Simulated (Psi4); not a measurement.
# B2PLYP/def2-TZVPP (core potential, density fitting for correlation) run of I2 (iodine)

What is the vertical singlet–triplet gap of I2 (iodine) at B2PLYP/def2-TZVPP (core potential, density fitting for correlation)? 

The results are computed with Psi4 1.11.

1 further run of the same task is left out (set aside as unsound or not needed).

### 1 The structure to begin with

The species is I2 (2 atoms), meant as a singlet with charge 0. As SMILES, `II`. The shape is that of a PBE0-D4/def2-TZVP optimisation.

Bond lengths: I1–I2 2.656 Å.

### 2 A single-point energy at B2PLYP/def2-TZVPP (core potential, density fitting for correlation)

i2_ase.py reads:

```python
import numpy as np
from ase.calculators.psi4 import Psi4
from ase import Atoms

mol = Atoms(['I', 'I'], positions=[
    [0.000000, 0.000000, 0.004660],
    [0.000000, 0.000000, 2.660350],
])
calc = Psi4(atoms=mol, method='b2plyp', basis='def2-TZVPP', memory='1600MB', num_threads=1, charge=0, multiplicity=1, label='i2', reference='rks')
calc.psi4.set_options({'puream': True, 'e_convergence': 1e-09, 'd_convergence': 1e-08, 'scf_type': 'pk', 'dft_radial_points': 99, 'dft_spherical_points': 590, 'num_frozen_docc': 8})
mol.calc = calc

print(f'energy: {mol.get_potential_energy():.6f} eV')
```

The run is started by

```
$ python i2_ase.py
```

i2.dat:

```text
[...]
    !!!  WARNING: ECP capability is in beta. Please check occupations closely.  !!!
[...]
  Running in c1 symmetry.
[...]
  Nuclear repulsion =  124.538540518189222
[...]
  Multiplicity = 1
[...]
  Nalpha       = 25
  Nbeta        = 25
[...]
    Number of basis functions: 100
[...]
   @RKS iter   1:  -594.54706830822511   -4.88656e+00   8.38376e-03 DIIS/ADIIS
[...]
   @RKS iter   9:  -594.79241027981607   -3.18323e-12   2.23085e-09 DIIS
[...]
    Orbital Energies [Eh]
    ---------------------
    Doubly Occupied:
       1A     -7.243956     2A     -7.243940     3A     -5.200240
       4A     -5.200019     5A     -5.185502     6A     -5.185502
       7A     -5.185480     8A     -5.185480     9A     -2.104523
      10A     -2.099221    11A     -2.097506    12A     -2.097506
      13A     -2.095892    14A     -2.095892    15A     -2.083103
      16A     -2.083103    17A     -2.082979    18A     -2.082979
      19A     -0.844195    20A     -0.741416    21A     -0.417890
      22A     -0.372745    23A     -0.372745    24A     -0.301606
      25A     -0.301606
[...]
  @RKS Final Energy:  -594.79241027981607
   => Energetics <=
    Nuclear Repulsion Energy =            124.5385405181892224
    One-Electron Energy =               -1283.8068582021762722
    Two-Electron Energy =                 585.8447600137012614
    DFT Exchange-Correlation Energy =     -21.3688526095302578
    Empirical Dispersion Energy =           0.0000000000000000
    VV10 Nonlocal Energy =                  0.0000000000000000
    Total Energy =                       -594.7924102798160675
[...]
 Multipole Moments:
 ------------------------------------------------------------------------------------
     Multipole            Electronic (a.u.)      Nuclear  (a.u.)        Total (a.u.)
 ------------------------------------------------------------------------------------
 L = 1.  Multiply by 2.5417464519 to convert [e a0] to [Debye]
 Dipole X            :         -0.0000000            0.0000000           -0.0000000
 Dipole Y            :         -0.0000000            0.0000000           -0.0000000
 Dipole Z            :          0.0000000           -0.0000000            0.0000000
 Magnitude           :                                                    0.0000000
[...]
```

On the terminal:

```text
energy: -16193.459709 eV
```

Run time: 15 s. Hardware: 1 thread of Intel Xeon Platinum 8488C (Sapphire Rapids), shared host; peak memory 0.65 GiB.

### 3 The triplet, same level

run.py reads:

```python
import psi4

psi4.set_memory('1600 MB')
psi4.set_num_threads(1)
psi4.set_output_file('i2.out', False)

molecule = psi4.geometry("""
0 3
I      0.00000000     0.00000000     0.00880612
I      0.00000000     0.00000000     5.02733290
units au
symmetry c1
no_reorient
no_com
""")

psi4.set_options({
    'basis': 'def2-TZVPP',
    'reference': 'uks',
    'puream': True,
    'e_convergence': 1e-09,
    'd_convergence': 1e-08,
    'scf_type': 'pk',
    'dft_radial_points': 99,
    'dft_spherical_points': 590,
    'num_frozen_docc': 8,
    'maxiter': 100,
})

e_tot = psi4.energy('b2plyp')
print(f'b2plyp energy: {e_tot:.10f} Eh')
```

The run is started by

```
$ python run.py
```

i2.out:

```text
[...]
    !!!  WARNING: ECP capability is in beta. Please check occupations closely.  !!!
[...]
  Running in c1 symmetry.
[...]
  Nuclear repulsion =  124.538540372200615
[...]
  Multiplicity = 3
[...]
  Nalpha       = 26
  Nbeta        = 24
[...]
    Number of basis functions: 100
[...]
   @UKS iter   1:  -594.46571314560163   -4.80521e+00   8.51023e-03 ADIIS/DIIS
[...]
   @UKS iter  10:  -594.72389476297121   -3.06954e-12   3.20822e-09 DIIS
[...]
   @S^2 Observed:                2.012858310E+00
[...]
    Orbital Energies [Eh]
    ---------------------
    Alpha Occupied:
       1A     -7.244284     2A     -7.244279     3A     -5.194840
       4A     -5.194840     5A     -5.193910     6A     -5.193738
       7A     -5.183129     8A     -5.183128     9A     -2.100943
      10A     -2.099067    11A     -2.097705    12A     -2.097443
      13A     -2.089833    14A     -2.089723    15A     -2.089683
      16A     -2.088325    17A     -2.087136    18A     -2.085762
      19A     -0.863607    20A     -0.773254    21A     -0.450535
      22A     -0.402252    23A     -0.378227    24A     -0.337087
      25A     -0.310044    26A     -0.234308
    Alpha Virtual:
[...]
  @UKS Final Energy:  -594.72389476297121
   => Energetics <=
    Nuclear Repulsion Energy =            124.5385403722006146
    One-Electron Energy =               -1283.8264034915760021
    Two-Electron Energy =                 585.9384117200642095
    DFT Exchange-Correlation Energy =     -21.3744433636601023
    Empirical Dispersion Energy =           0.0000000000000000
    VV10 Nonlocal Energy =                  0.0000000000000000
    Total Energy =                       -594.7238947629712129
[...]
 Multipole Moments:
 ------------------------------------------------------------------------------------
     Multipole            Electronic (a.u.)      Nuclear  (a.u.)        Total (a.u.)
 ------------------------------------------------------------------------------------
 L = 1.  Multiply by 2.5417464519 to convert [e a0] to [Debye]
 Dipole X            :         -0.0000000            0.0000000           -0.0000000
 Dipole Y            :         -0.0000000            0.0000000           -0.0000000
 Dipole Z            :       -125.9034755          125.9034755           -0.0000000
 Magnitude           :                                                    0.0000000
[...]
```

Standard output:

```text
b2plyp energy: -595.0296740162 Eh
```

Run time: 19 s. Hardware: 1 thread of Intel Xeon Platinum 8488C (Sapphire Rapids), shared host; peak memory 0.63 GiB.

### 4 Summary of results

At B2PLYP/def2-TZVPP (core potential, density fitting for correlation), 8 core orbitals frozen:

| quantity | value |
| --- | --- |
| singlet: total energy | -595.09867 Eh |
| singlet: HOMO energy (SCF part's orbitals) | -8.21 eV |
| singlet: LUMO energy (SCF part's orbitals) | -2.41 eV |
| singlet: HOMO–LUMO gap (SCF part's orbitals) | 5.80 eV |
| triplet: total energy | -595.02967 Eh |
| triplet: HOMO energy (SCF part's orbitals) (highest over α and β) | -6.38 eV |
| triplet: LUMO energy (SCF part's orbitals) (lowest over α and β) | -4.30 eV |
| triplet: ⟨S²⟩ | 2.013 |
| vertical energy of the triplet above the singlet | 1.878 eV |

What this shows: At this shape the triplet lies 1.88 eV (43 kcal/mol) above the singlet.
